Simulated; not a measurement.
# Ti2W3: a closer look at a trial structure, part 2 of 3

This session takes a relaxed cell of Ti2W3 and sets out to see whether it has a gap, which orbitals make up the states near it and how charge is shared, tighten the relaxation, test it by its phonons and get its elastic tensor.

DFT PBE, scalar-relativistic, plane waves, PAW. The steps go on from the part before.

## Step 3: Relaxing to 0.001 eV/Å, on the response runs' mesh and smearing

File input.yaml:

```yaml
crystal:
  lattice:
    - [-1.5915607, 1.5915607, 8.0644984]
    - [1.5915607, -1.5915607, 8.0644984]
    - [1.5915607, 1.5915607, -8.0644984]
  atoms:
    - { symbol: Ti, position: [0.1938, 0.1938, 0.0] }
    - { symbol: Ti, position: [0.8062, 0.8062, 0.0] }
    - { symbol: W, position: [0.0, 0.0, 0.0] }
    - { symbol: W, position: [0.598631, 0.598631, 0.0] }
    - { symbol: W, position: [0.401369, 0.401369, 0.0] }
basis:
  ecutwfc: 420
kpoints:
  mp_grid: { grid: [16, 16, 16] }
hamiltonian:
  xc: pbe
scf:
  occupations: { method: fermi_dirac, width: 0.15 }
output:
  forces: true
  stress: true
  eigenvalues: true
relax:
  adjacent_minimum: "off"
  f_tol: 0.001
  max_steps: 60
  cell: { stress_tol: 0.01 }
```

Run with:

```
$ dft run input.yaml --threads 1 --pin off --max-ram 3072MiB --backend cpu --events-out ev --progress --plain --runs-dir out
```

The log of the run:

```text
Warning: RAYON_NUM_THREADS=1 ignored (pool sized by the plan → 1); use --threads N
basis.fft_grid_basis auto: the FFT boxes are laid along the combinations [[1, 0, 1], [0, 1, 1], [0, 0, 1]] of the cell's own vectors, 3.183, 3.183 and 8.373 Å long. The dense box has 24×24×60 points. Along the cell's own vectors, as sized, it would have 60×60×60, 6.25 times as many. Of the 16 symmetry operations that the crystal satisfies within crystal.symmetry.tolerance (time reversal apart; of a slab, those that keep its plane) the dense box along the cell's own vectors carries 16, and the one as laid loses 12 of those. basis.fft_grid_basis: typed keeps the cell's own vectors: state it where this run's energies or levels are differenced outside the engine with another run's, or held beside a run that keeps those vectors.
band count auto-derived: 41 (N_el = 66.0; filled up to band 33; 40 by the electrons, moments and atoms)
[... 9 set-up lines as earlier in the session ...]
Crystal: 5 atoms, lattice volume = 81.712 Å³
Basis set: ecut = 420 eV, 1607 PW (Γ), FFT grids on a1+a3, a2+a3, a3, exchange–correlation on 48×48×120 points (8 copies of the dense FFT grid, shifted against one another)
Bands: 41, of which v1, the nominal top of the filled ones, is band 33 counted from 1 (32 counted from 0)
[... 2 set-up lines as earlier in the session ...]
k-points: 349 of 4096
[... 8 set-up lines as earlier in the session ...]
SCF iter   1: F=—  HF=-36154.018611 eV  |F-HF|=—  |Δ(HF+E_count)|=         —  Δρ=6.65e-3  dr2=1.79e-1  ethr=1.77e-3  ⟨swp⟩=4.0  Hψ=52238  notcnv=0
preconditioner: auto → Kerker (q_TF=auto, 2.633 Å⁻¹)  [metal: Δε(μ)=0.002 eV  Ē_g=4.276 eV  σ=0.150 eV  W_gap=0.00  n_scr=22 (ndim 8)  ℏωp=20.9 eV  f_vac=0.000  D(μ)=5.61/eV (n_scr^D=60)]
SCF iter   2: F=—  HF=-36154.008440 eV  |F-HF|=—  |Δ(HF+E_count)|=   1.02e-2  Δρ=3.53e-3  dr2=5.54e-2  ethr=2.71e-4  ⟨swp⟩=1.0  Hψ=17104  notcnv=0
SCF iter   3: F=—  HF=-36154.004459 eV  |F-HF|=—  |Δ(HF+E_count)|=   3.98e-3  Δρ=4.09e-4  dr2=1.40e-4  ethr=8.40e-5  ⟨swp⟩=1.6  Hψ=15041  notcnv=0
SCF iter   4: F=—  HF=-36154.004425 eV  |F-HF|=—  |Δ(HF+E_count)|=   3.40e-5  Δρ=9.92e-5  dr2=2.96e-5  ethr=2.12e-7  ⟨swp⟩=2.0  Hψ=26613  notcnv=0
SCF iter   5: F=—  HF=-36154.004422 eV  |F-HF|=—  |Δ(HF+E_count)|=   3.43e-6  Δρ=2.32e-5  dr2=4.96e-7  ethr=4.49e-8  ⟨swp⟩=1.4  Hψ=14653  notcnv=0
SCF iter   6: F=-36154.004422 eV  HF=-36154.004422 eV  |F-HF|=1.12e-8  |Δ(HF+E_count)|=   6.58e-8  Δρ=5.59e-6  dr2=2.16e-8  ethr=1.52e-10  ⟨swp⟩=7.3  Hψ=57190  notcnv=0
SCF 1 converged in 6 iterations: F = -36154.004422 eV  dr2 = 2.16e-8
relax step   1: F+E_penalty+E_count = -36154.00442160 eV  Δ(F+E_penalty+E_count) = +0.000e0 eV  max|allowed force component| = 1.308e-1 eV/Å  Δτ_max = 0.0000 Å  P = +0.461 GPa  Ω = 81.712 Å³  (6 SCF iters, dr2 threshold 1.00e-7 eV, accepted)
Crystal: 5 atoms, lattice volume = 82.088 Å³
Basis set: ecut = 420 eV, 1615 PW (Γ), FFT grids on a1+a3, a2+a3, a3, exchange–correlation on 48×48×120 points (8 copies of the dense FFT grid, shifted against one another)
Initial density: handed on by an earlier stage of this run
Initial wavefunctions: those handed on with the density
iter 1 solved again at ethr=7.11e-5 eV; its pass at ethr=3.10e-3 eV (dr2=4.69e-2 eV) is discarded
SCF iter   1: F=—  HF=-36154.009285 eV  |F-HF|=—  |Δ(HF+E_count)|=         —  Δρ=3.70e-3  dr2=4.68e-2  ethr=7.11e-5  ⟨swp⟩=1.1  Hψ=55850  notcnv=0
preconditioner: auto → Kerker (q_TF=auto, 2.631 Å⁻¹)  [metal: Δε(μ)=0.001 eV  Ē_g=4.240 eV  σ=0.150 eV  W_gap=0.00  n_scr=22 (ndim 8)  ℏωp=20.9 eV  f_vac=0.000  D(μ)=5.81/eV (n_scr^D=60)]
SCF iter   2: F=—  HF=-36154.006046 eV  |F-HF|=—  |Δ(HF+E_count)|=   3.24e-3  Δρ=1.68e-3  dr2=1.04e-2  ethr=7.08e-5  ⟨swp⟩=1.0  Hψ=14313  notcnv=0
SCF iter   3: F=—  HF=-36154.004893 eV  |F-HF|=—  |Δ(HF+E_count)|=   1.15e-3  Δρ=2.77e-4  dr2=1.25e-4  ethr=1.57e-5  ⟨swp⟩=2.0  Hψ=15457  notcnv=0
SCF iter   4: F=—  HF=-36154.004879 eV  |F-HF|=—  |Δ(HF+E_count)|=   1.45e-5  Δρ=3.96e-5  dr2=2.17e-6  ethr=1.89e-7  ⟨swp⟩=2.0  Hψ=19305  notcnv=0
iter 5 did not close the SCF: its close was put off for the readings that it lacked (scf_convergence_deferred on its scf_iter line)
SCF iter   5: F=-36154.004878 eV  HF=-36154.004878 eV  |F-HF|=2.28e-8  |Δ(HF+E_count)|=   2.70e-7  Δρ=9.55e-6  dr2=5.86e-8  ethr=3.29e-9  ⟨swp⟩=2.0  Hψ=20685  notcnv=0
SCF iter   6: F=-36154.004878 eV  HF=-36154.004878 eV  |F-HF|=7.24e-9  |Δ(HF+E_count)|=   4.93e-9  Δρ=2.34e-6  dr2=8.97e-9  ethr=8.88e-11  ⟨swp⟩=3.7  Hψ=50365  notcnv=0
SCF 2 converged in 6 iterations: F = -36154.004878 eV  dr2 = 8.97e-9
relax step   2: F+E_penalty+E_count = -36154.00487833 eV  Δ(F+E_penalty+E_count) = -4.567e-4 eV  max|allowed force component| = 9.378e-2 eV/Å  Δτ_max = 0.0152 Å  P = -0.604 GPa  Ω = 82.088 Å³  energy of the carried Pulay correction = -1.141e-4 eV  (6 SCF iters, dr2 threshold 5.00e-7 eV, accepted)
Crystal: 5 atoms, lattice volume = 81.768 Å³
iter 1 solved again at ethr=8.49e-6 eV; its pass at ethr=3.10e-3 eV (dr2=5.60e-3 eV) is discarded
SCF iter   1: F=—  HF=-36154.006590 eV  |F-HF|=—  |Δ(HF+E_count)|=         —  Δρ=1.17e-3  dr2=5.44e-3  ethr=8.49e-6  ⟨swp⟩=2.2  Hψ=66523  notcnv=0
preconditioner: auto → Kerker (q_TF=auto, 2.633 Å⁻¹)  [metal: Δε(μ)=0.001 eV  Ē_g=4.260 eV  σ=0.150 eV  W_gap=0.00  n_scr=22 (ndim 8)  ℏωp=20.9 eV  f_vac=0.000  D(μ)=5.75/eV (n_scr^D=60)]
SCF iter   2: F=—  HF=-36154.006327 eV  |F-HF|=—  |Δ(HF+E_count)|=   2.63e-4  Δρ=6.01e-4  dr2=1.52e-3  ethr=8.24e-6  ⟨swp⟩=1.0  Hψ=14309  notcnv=0
SCF iter   3: F=—  HF=-36154.006202 eV  |F-HF|=—  |Δ(HF+E_count)|=   1.25e-4  Δρ=8.82e-5  dr2=2.12e-5  ethr=2.30e-6  ⟨swp⟩=1.2  Hψ=14402  notcnv=0
SCF iter   4: F=—  HF=-36154.006212 eV  |F-HF|=—  |Δ(HF+E_count)|=   9.66e-6  Δρ=2.12e-5  dr2=5.34e-7  ethr=3.21e-8  ⟨swp⟩=2.1  Hψ=18135  notcnv=0
iter 5 did not close the SCF: its close was put off for the readings that it lacked (scf_convergence_deferred on its scf_iter line)
SCF iter   5: F=-36154.006212 eV  HF=-36154.006212 eV  |F-HF|=3.34e-8  |Δ(HF+E_count)|=   1.24e-7  Δρ=5.25e-6  dr2=4.06e-8  ethr=8.09e-10  ⟨swp⟩=2.0  Hψ=19286  notcnv=0
SCF iter   6: F=-36154.006212 eV  HF=-36154.006212 eV  |F-HF|=7.13e-10  |Δ(HF+E_count)|=   4.43e-9  Δρ=1.18e-6  dr2=1.09e-9  ethr=6.16e-11  ⟨swp⟩=3.1  Hψ=42149  notcnv=0
the search or the solves at the SCF's close seem to have found levels that the self-consistency loop had missed (the run counts 1). By its estimate they hold 1.50e-11 electrons. The energies and the density leave them out; if the run goes on with those levels, later outputs use occupations computed again with them
SCF 3 converged in 6 iterations: F = -36154.006212 eV  dr2 = 1.09e-9
relax step   3: F+E_penalty+E_count = -36154.00621178 eV  Δ(F+E_penalty+E_count) = -1.333e-3 eV  max|allowed force component| = 2.481e-2 eV/Å  Δτ_max = 0.0058 Å  P = +0.158 GPa  Ω = 81.768 Å³  energy of the carried Pulay correction = -1.710e-5 eV  (6 SCF iters, dr2 threshold 5.00e-7 eV, accepted)
Crystal: 5 atoms, lattice volume = 81.872 Å³
iter 1 solved again at ethr=3.99e-5 eV; its pass at ethr=3.10e-3 eV (dr2=2.64e-2 eV) is discarded
SCF iter   1: F=—  HF=-36154.007712 eV  |F-HF|=—  |Δ(HF+E_count)|=         —  Δρ=2.20e-3  dr2=2.62e-2  ethr=3.99e-5  ⟨swp⟩=1.0  Hψ=53824  notcnv=0
preconditioner: auto → Kerker (q_TF=auto, 2.632 Å⁻¹)  [metal: Δε(μ)=0.001 eV  Ē_g=4.269 eV  σ=0.150 eV  W_gap=0.00  n_scr=22 (ndim 8)  ℏωp=20.9 eV  f_vac=0.000  D(μ)=5.72/eV (n_scr^D=60)]
SCF iter   2: F=—  HF=-36154.006633 eV  |F-HF|=—  |Δ(HF+E_count)|=   1.08e-3  Δρ=9.54e-4  dr2=6.25e-3  ethr=3.97e-5  ⟨swp⟩=1.0  Hψ=14310  notcnv=0
SCF iter   3: F=—  HF=-36154.006274 eV  |F-HF|=—  |Δ(HF+E_count)|=   3.59e-4  Δρ=1.25e-4  dr2=4.01e-5  ethr=9.47e-6  ⟨swp⟩=1.4  Hψ=14521  notcnv=0
SCF iter   4: F=—  HF=-36154.006277 eV  |F-HF|=—  |Δ(HF+E_count)|=   3.16e-6  Δρ=2.76e-5  dr2=7.21e-7  ethr=6.07e-8  ⟨swp⟩=2.0  Hψ=18026  notcnv=0
iter 5 did not close the SCF: its close was put off for the readings that it lacked (scf_convergence_deferred on its scf_iter line)
SCF iter   5: F=-36154.006277 eV  HF=-36154.006277 eV  |F-HF|=5.26e-8  |Δ(HF+E_count)|=   9.15e-8  Δρ=6.58e-6  dr2=7.38e-8  ethr=1.09e-9  ⟨swp⟩=2.0  Hψ=19142  notcnv=0
SCF iter   6: F=-36154.006277 eV  HF=-36154.006277 eV  |F-HF|=1.73e-9  |Δ(HF+E_count)|=   4.37e-9  Δρ=1.27e-6  dr2=2.70e-9  ethr=1.12e-10  ⟨swp⟩=4.6  Hψ=48495  notcnv=0
SCF 4 converged in 6 iterations: F = -36154.006277 eV  dr2 = 2.70e-9
relax step   4: F+E_penalty+E_count = -36154.00627663 eV  Δ(F+E_penalty+E_count) = -6.485e-5 eV  max|allowed force component| = 2.955e-2 eV/Å  Δτ_max = 0.0056 Å  P = +0.024 GPa  Ω = 81.872 Å³  energy of the carried Pulay correction = -4.870e-5 eV  (6 SCF iters, dr2 threshold 1.69e-7 eV, accepted)
Crystal: 5 atoms, lattice volume = 81.865 Å³
iter 1 solved again at ethr=6.89e-6 eV; its pass at ethr=3.10e-3 eV (dr2=4.55e-3 eV) is discarded
SCF iter   1: F=—  HF=-36154.006637 eV  |F-HF|=—  |Δ(HF+E_count)|=         —  Δρ=9.30e-4  dr2=4.52e-3  ethr=6.89e-6  ⟨swp⟩=1.0  Hψ=53848  notcnv=0
preconditioner: auto → Kerker (q_TF=auto, 2.632 Å⁻¹)  [metal: Δε(μ)=0.001 eV  Ē_g=4.256 eV  σ=0.150 eV  W_gap=0.00  n_scr=22 (ndim 8)  ℏωp=20.9 eV  f_vac=0.000  D(μ)=5.74/eV (n_scr^D=60)]
SCF iter   2: F=—  HF=-36154.006447 eV  |F-HF|=—  |Δ(HF+E_count)|=   1.90e-4  Δρ=4.05e-4  dr2=1.07e-3  ethr=6.85e-6  ⟨swp⟩=1.0  Hψ=14310  notcnv=0
SCF iter   3: F=—  HF=-36154.006377 eV  |F-HF|=—  |Δ(HF+E_count)|=   6.99e-5  Δρ=5.43e-5  dr2=6.90e-6  ethr=1.62e-6  ⟨swp⟩=1.4  Hψ=14526  notcnv=0
SCF iter   4: F=—  HF=-36154.006383 eV  |F-HF|=—  |Δ(HF+E_count)|=   5.68e-6  Δρ=1.12e-5  dr2=1.20e-7  ethr=1.05e-8  ⟨swp⟩=2.0  Hψ=18401  notcnv=0
iter 5 did not close the SCF: its close was put off for the readings that it lacked (scf_convergence_deferred on its scf_iter line)
SCF iter   5: F=-36154.006383 eV  HF=-36154.006383 eV  |F-HF|=7.79e-9  |Δ(HF+E_count)|=   1.51e-8  Δρ=2.68e-6  dr2=1.13e-8  ethr=1.81e-10  ⟨swp⟩=2.0  Hψ=19253  notcnv=0
SCF iter   6: F=-36154.006383 eV  HF=-36154.006383 eV  |F-HF|=2.84e-10  |Δ(HF+E_count)|=  6.77e-10  Δρ=5.37e-7  dr2=4.44e-10  ethr=1.71e-11  ⟨swp⟩=3.4  Hψ=43300  notcnv=0
the search or the solves at the SCF's close seem to have found levels that the self-consistency loop had missed (the run counts 1). By its estimate they hold 1.45e-11 electrons. The energies and the density leave them out; if the run goes on with those levels, later outputs use occupations computed again with them
SCF 5 converged in 6 iterations: F = -36154.006383 eV  dr2 = 4.44e-10
relax step   5: F+E_penalty+E_count = -36154.00638272 eV  Δ(F+E_penalty+E_count) = -1.061e-4 eV  max|allowed force component| = 4.688e-3 eV/Å  Δτ_max = 0.0028 Å  P = -0.031 GPa  Ω = 81.865 Å³  energy of the carried Pulay correction = -4.670e-5 eV  (6 SCF iters, dr2 threshold 5.46e-8 eV, accepted)
Crystal: 5 atoms, lattice volume = 81.855 Å³
iter 1 solved again at ethr=1.14e-8 eV; its pass at ethr=3.10e-3 eV (dr2=7.53e-6 eV) is discarded
SCF iter   1: F=—  HF=-36154.006379 eV  |F-HF|=—  |Δ(HF+E_count)|=         —  Δρ=3.94e-5  dr2=7.44e-6  ethr=1.14e-8  ⟨swp⟩=1.1  Hψ=53873  notcnv=0
preconditioner: auto → Kerker (q_TF=auto, 2.632 Å⁻¹)  [metal: Δε(μ)=0.004 eV  Ē_g=4.260 eV  σ=0.150 eV  W_gap=0.01  n_scr=22 (ndim 8)  ℏωp=20.9 eV  f_vac=0.000  D(μ)=5.74/eV (n_scr^D=60)]
SCF iter   2: F=—  HF=-36154.006389 eV  |F-HF|=—  |Δ(HF+E_count)|=   1.00e-5  Δρ=1.83e-5  dr2=1.80e-6  ethr=1.13e-8  ⟨swp⟩=1.0  Hψ=14309  notcnv=0
SCF iter   3: F=—  HF=-36154.006388 eV  |F-HF|=—  |Δ(HF+E_count)|=   9.72e-7  Δρ=2.58e-6  dr2=9.47e-9  ethr=2.73e-9  ⟨swp⟩=1.4  Hψ=14517  notcnv=0
iter 4 did not close the SCF: its close was put off for the readings that it lacked (scf_convergence_deferred on its scf_iter line)
SCF iter   4: F=-36154.006388 eV  HF=-36154.006388 eV  |F-HF|=1.02e-10  |Δ(HF+E_count)|=  2.91e-11  Δρ=5.23e-7  dr2=2.15e-10  ethr=1.43e-11  ⟨swp⟩=2.0  Hψ=19131  notcnv=0
iter 5 did not close the SCF: its close was put off for the readings that it lacked (scf_convergence_deferred on its scf_iter line)
SCF iter   5: F=-36154.006388 eV  HF=-36154.006388 eV  |F-HF|=1.46e-11  |Δ(HF+E_count)|=  1.46e-11  Δρ=1.19e-7  dr2=1.83e-11  ethr=1.00e-12  ⟨swp⟩=1.8  Hψ=15412  notcnv=0
SCF iter   6: F=-36154.006388 eV  HF=-36154.006388 eV  |F-HF|=7.28e-12  |Δ(HF+E_count)|=    0.00e0  Δρ=2.33e-8  dr2=3.93e-13  ethr=1.00e-12  ⟨swp⟩=1.9  Hψ=33580  notcnv=0
SCF 6 converged in 6 iterations: F = -36154.006388 eV  dr2 = 3.93e-13
relax step   6: F+E_penalty+E_count = -36154.00638790 eV  Δ(F+E_penalty+E_count) = -5.180e-6 eV  max|allowed force component| = 1.473e-4 eV/Å  Δτ_max = 0.0002 Å  P = +0.002 GPa  Ω = 81.855 Å³  energy of the carried Pulay correction = -4.347e-5 eV  (6 SCF iters, dr2 threshold 2.72e-9 eV, accepted)
Initial wavefunctions: pseudopotential atomic-orbital guess (no wavefunctions were taken with the density)
iter 1 solved again at ethr=2.27e-8 eV; its pass at ethr=3.10e-3 eV (dr2=1.50e-5 eV) is discarded
SCF iter   1: F=—  HF=-36154.006418 eV  |F-HF|=—  |Δ(HF+E_count)|=         —  Δρ=3.35e-5  dr2=2.06e-8  ethr=2.27e-8  ⟨swp⟩=3.5  Hψ=95096  notcnv=0
SCF iter   2: F=—  HF=-36154.006430 eV  |F-HF|=—  |Δ(HF+E_count)|=   1.16e-5  Δρ=1.71e-5  dr2=5.38e-9  ethr=3.12e-11  ⟨swp⟩=2.2  Hψ=25882  notcnv=0
SCF iter   3: F=—  HF=-36154.006430 eV  |F-HF|=—  |Δ(HF+E_count)|=   4.54e-7  Δρ=2.33e-7  dr2=1.07e-11  ethr=8.15e-12  ⟨swp⟩=1.0  Hψ=14309  notcnv=0
iter 4 did not close the SCF: its close was put off for the readings that it lacked (scf_convergence_deferred on its scf_iter line)
SCF iter   4: F=-36154.006430 eV  HF=-36154.006430 eV  |F-HF|=1.46e-11  |Δ(HF+E_count)|=  6.55e-11  Δρ=7.61e-8  dr2=1.54e-12  ethr=1.00e-12  ⟨swp⟩=1.0  Hψ=14309  notcnv=0
iter 5 did not close the SCF: its close was put off for the readings that it lacked (scf_convergence_deferred on its scf_iter line)
SCF iter   5: F=-36154.006430 eV  HF=-36154.006430 eV  |F-HF|=0.00e0  |Δ(HF+E_count)|=  1.46e-11  Δρ=1.98e-8  dr2=1.53e-13  ethr=1.00e-12  ⟨swp⟩=1.0  Hψ=14309  notcnv=0
iter 6 did not close the SCF: its close was put off for the readings that it lacked (scf_convergence_deferred on its scf_iter line)
SCF iter   6: F=-36154.006430 eV  HF=-36154.006430 eV  |F-HF|=0.00e0  |Δ(HF+E_count)|=    0.00e0  Δρ=2.83e-9  dr2=9.04e-15  ethr=1.00e-12  ⟨swp⟩=1.0  Hψ=14309  notcnv=0
iter 7 did not close the SCF: its close was put off for the readings that it lacked (scf_convergence_deferred on its scf_iter line)
SCF iter   7: F=-36154.006430 eV  HF=-36154.006430 eV  |F-HF|=1.46e-11  |Δ(HF+E_count)|=  1.46e-11  Δρ=6.49e-10  dr2=4.24e-16  ethr=1.00e-12  ⟨swp⟩=1.0  Hψ=14309  notcnv=0
SCF iter   8: F=-36154.006430 eV  HF=-36154.006430 eV  |F-HF|=7.28e-12  |Δ(HF+E_count)|=    0.00e0  Δρ=1.63e-10  dr2=2.08e-17  ethr=1.00e-12  ⟨swp⟩=2.9  Hψ=35805  notcnv=0
SCF 7 converged in 8 iterations: F = -36154.006430 eV  dr2 = 2.08e-17
relax step   7: F+E_penalty+E_count = -36154.00643012 eV  Δ(F+E_penalty+E_count) = -4.222e-5 eV  max|allowed force component| = 1.507e-4 eV/Å  Δτ_max = 0.0000 Å  P = +0.002 GPa  Ω = 81.855 Å³  stress off target by 4.12e-3 GPa  SCF on the basis re-selected at this cell (its energy is not comparable with the rows above)  (8 SCF iters)
basis re-selected at this cell: Δ(F+E_penalty+E_count) = -4.222e-5 eV, ΔP = -0.000 GPa vs the last step (what re-selecting the basis moved, of the pressure what is left beyond the Pulay correction that the steps carried, after the strain that the cell walked since its last selection, with what the two solves' SCF thresholds leave and, on support functions, any second-order correction that the steps lacked; it is no measure of the basis error at this ecutwfc). This SCF's stress stands 4.12e-3 GPa from its target on what of the cell is left free (relax.cell.stress_tol is 1.00e-2 GPa) and its largest allowed force component is 1.51e-4 eV/Å (relax.f_tol is 1.00e-3 eV/Å): within both
SCF converged after 8 iterations
Free energy (F): -36154.006430 eV
Harris-Foulkes:  -36154.006430 eV  (|F-HF|=7.28e-12)
Internal energy: -36153.590866 eV  (E = F + TS)
E sigma→0 (E₀):  -36153.798648 eV
Entropy (-TS):   -0.415564 eV (-83.113 meV/atom)
Fermi energy:    18.331140 eV
--- Per-component energies (eV) ---
  E_band       = -584.773191
  E_kinetic    = 1894.639139
  E_local      = -3569.455096  (includes V_loc(G=0)·N_el)
  E_nonlocal   = 18.418502
  E_hartree    = 1374.127338
  E_xc         = -995.482101
  E_vxc        = -960.027223  (∫ρ·V_xc dr)
  E_paw        = -27782.675765  (= ΣΔE_a)
  E_vpaw       = -716.603242  (= ΣTr[D̂ρ^β])
  E_aug_tail   = 0.000052  (compensation charges beyond the density's cutoff)
  E_ewald      = -7093.162936
  E_smearing   = -0.415564  (= −TS)
  E_closure    = 0.000000  (closes the sum)
  Σ components = -36154.006430   (vs F -36154.006430, Δ=0.00e0)
--- Forces (eV/Å), atoms counted from 1 ---
  atom   1  Ti     0.00000000    -0.00000000    -0.00015074
  atom   2  Ti    -0.00000000     0.00000000     0.00015074
  atom   3  W      0.00000000    -0.00000000    -0.00000000
  atom   4  W      0.00000000     0.00000000     0.00001945
  atom   5  W     -0.00000000     0.00000000    -0.00001945
  max |Σ_I F_I| component: 3.68e-19 eV/Å
--- Stress (GPa, compression-positive) ---
        0.000870       0.000000      -0.000000
        0.000000       0.000870      -0.000000
       -0.000000      -0.000000       0.004121
  P = ⅓ Tr σ = 0.0020 GPa (0.020 kbar)
--- Band table (eV; the first three rows and the last of 349) ---
  k-point 0: bands = ["-55.2314", "-55.0010", "-54.9780", "-37.9623", "-37.8713", "-19.6673", "-19.6064", "-19.6064", "-19.3544", "-19.1757", "-19.1757", "-19.0290", "-18.9591", "-18.9591", "-14.3307", "-14.1981", "-14.1981", "-14.0806", "-14.0245", "-14.0245", "10.1885", "13.1130", "13.7782", "13.8012", "14.3059", "15.3567", "15.8066", "17.7994", "17.7994", "18.0530", "18.1395", "18.4670", "18.4670", "18.6176", "19.2453", "19.2453", "19.6624", "20.2964", "21.1417", "21.1796", "21.3944"]
  k-point 1: bands = ["-55.2290", "-55.0004", "-54.9792", "-37.9595", "-37.8720", "-19.6747", "-19.6224", "-19.6186", "-19.3313", "-19.1928", "-19.1834", "-19.0085", "-18.9805", "-18.9618", "-14.3291", "-14.2086", "-14.2049", "-14.0705", "-14.0337", "-14.0280", "10.3588", "13.1984", "13.8638", "13.9166", "14.3847", "15.4169", "15.8903", "17.5620", "17.6411", "17.7472", "17.7806", "18.6162", "18.6528", "18.9604", "18.9638", "19.4422", "20.2429", "20.5156", "20.7094", "20.7887", "21.1388"]
  k-point 2: bands = ["-55.2223", "-54.9986", "-54.9824", "-37.9516", "-37.8739", "-19.6916", "-19.6561", "-19.6532", "-19.2828", "-19.2198", "-19.2050", "-19.0358", "-18.9757", "-18.9694", "-14.3266", "-14.2278", "-14.2243", "-14.0579", "-14.0525", "-14.0379", "10.8505", "13.4581", "14.0981", "14.2552", "14.6226", "15.5866", "16.1256", "17.1686", "17.1886", "17.2948", "17.4482", "18.4610", "18.5329", "18.9595", "19.5723", "19.6058", "19.6547", "19.9585", "20.8650", "21.1494", "21.1727"]
  k-point 348: bands = ["-55.2314", "-55.0010", "-54.9780", "-37.9623", "-37.8713", "-19.6669", "-19.6065", "-19.6065", "-19.3572", "-19.1754", "-19.1754", "-19.0265", "-18.9593", "-18.9593", "-14.3281", "-14.1981", "-14.1981", "-14.0835", "-14.0245", "-14.0245", "10.4339", "12.1540", "13.7462", "13.8331", "15.1349", "15.7015", "15.9195", "17.0192", "17.7763", "17.7763", "18.1978", "18.5340", "18.5340", "19.2958", "19.7796", "19.7796", "19.8722", "19.8722", "20.2141", "20.2666", "21.0604"]
--- Relaxed structure (6 steps of the walk, 6 accepted, 1 SCFs on fresh bases) ---
  F+E_penalty+E_count = -36154.00643012 eV   max|allowed force component| = 1.507e-4 eV/Å   (the final SCF, on the basis selected at the relaxed cell)
  cell:  # Å, volume = 81.8548 Å³
    - [-1.5919973896836637, 1.5919973896836637, 8.074195357882944]
    - [1.5919973896836637, -1.5919973896836637, 8.074195357882944]
    - [1.5919973896836637, 1.5919973896836637, -8.074195357882944]
  atoms:
    - { symbol: Ti, position: [0.19439677674391626, 0.19439677674391626, -4.164443912060869e-34] }
    - { symbol: Ti, position: [0.8056032232560837, 0.8056032232560837, 1.1290174993906164e-34] }
    - { symbol: W, position: [2.6888272988818997e-21, 2.6888272988822548e-21, 1.7971711000207874e-34] }
    - { symbol: W, position: [0.598307524567275, 0.598307524567275, 7.3989237212386044e-34] }
    - { symbol: W, position: [0.40169247543272496, 0.40169247543272496, 5.221175071953452e-34] }
```

It took 3.4 min on 1 thread of Intel Xeon 6975P-C (Granite Rapids), shared host; peak memory 1.1 GiB.

Step by step:

```csv
step,energy from step 1 (eV/cell),largest force component (eV/Å),pressure (GPa),volume (Å³)
1,0.0000,0.1308,0.46,81.71
2,-0.0005,0.0938,-0.60,82.09
3,-0.0018,0.0248,0.16,81.77
4,-0.0019,0.0296,0.02,81.87
5,-0.0020,0.0047,-0.03,81.87
6,-0.0020,0.0001,0.00,81.85
7,-0.0020,0.0002,0.00,81.85
```

Step 1 is the start. Step 7 repeats the geometry before it on a plane-wave basis chosen anew for that cell, so its energy need not be comparable with the rows above.

Lengths and angles in the start's conventional setting:

|  | before | after | change |
| --- | --- | --- | --- |
| a (Å) | 3.183 | 3.184 | 0.0 % |
| b (Å) | 3.183 | 3.184 | 0.0 % |
| c (Å) | 16.129 | 16.148 | +0.1 % |
| volume (Å³/atom) | 16.34 | 16.37 | +0.2 % |
| shortest distance (Å) | 2.724 | 2.734 | +0.4 % |
| space group (0.01 Å) | I4/mmm | I4/mmm | same |

Forces and stress were held to the start's 16 operations: a distortion of lower symmetry was not tested.

(Continued in part 3 of 3.)
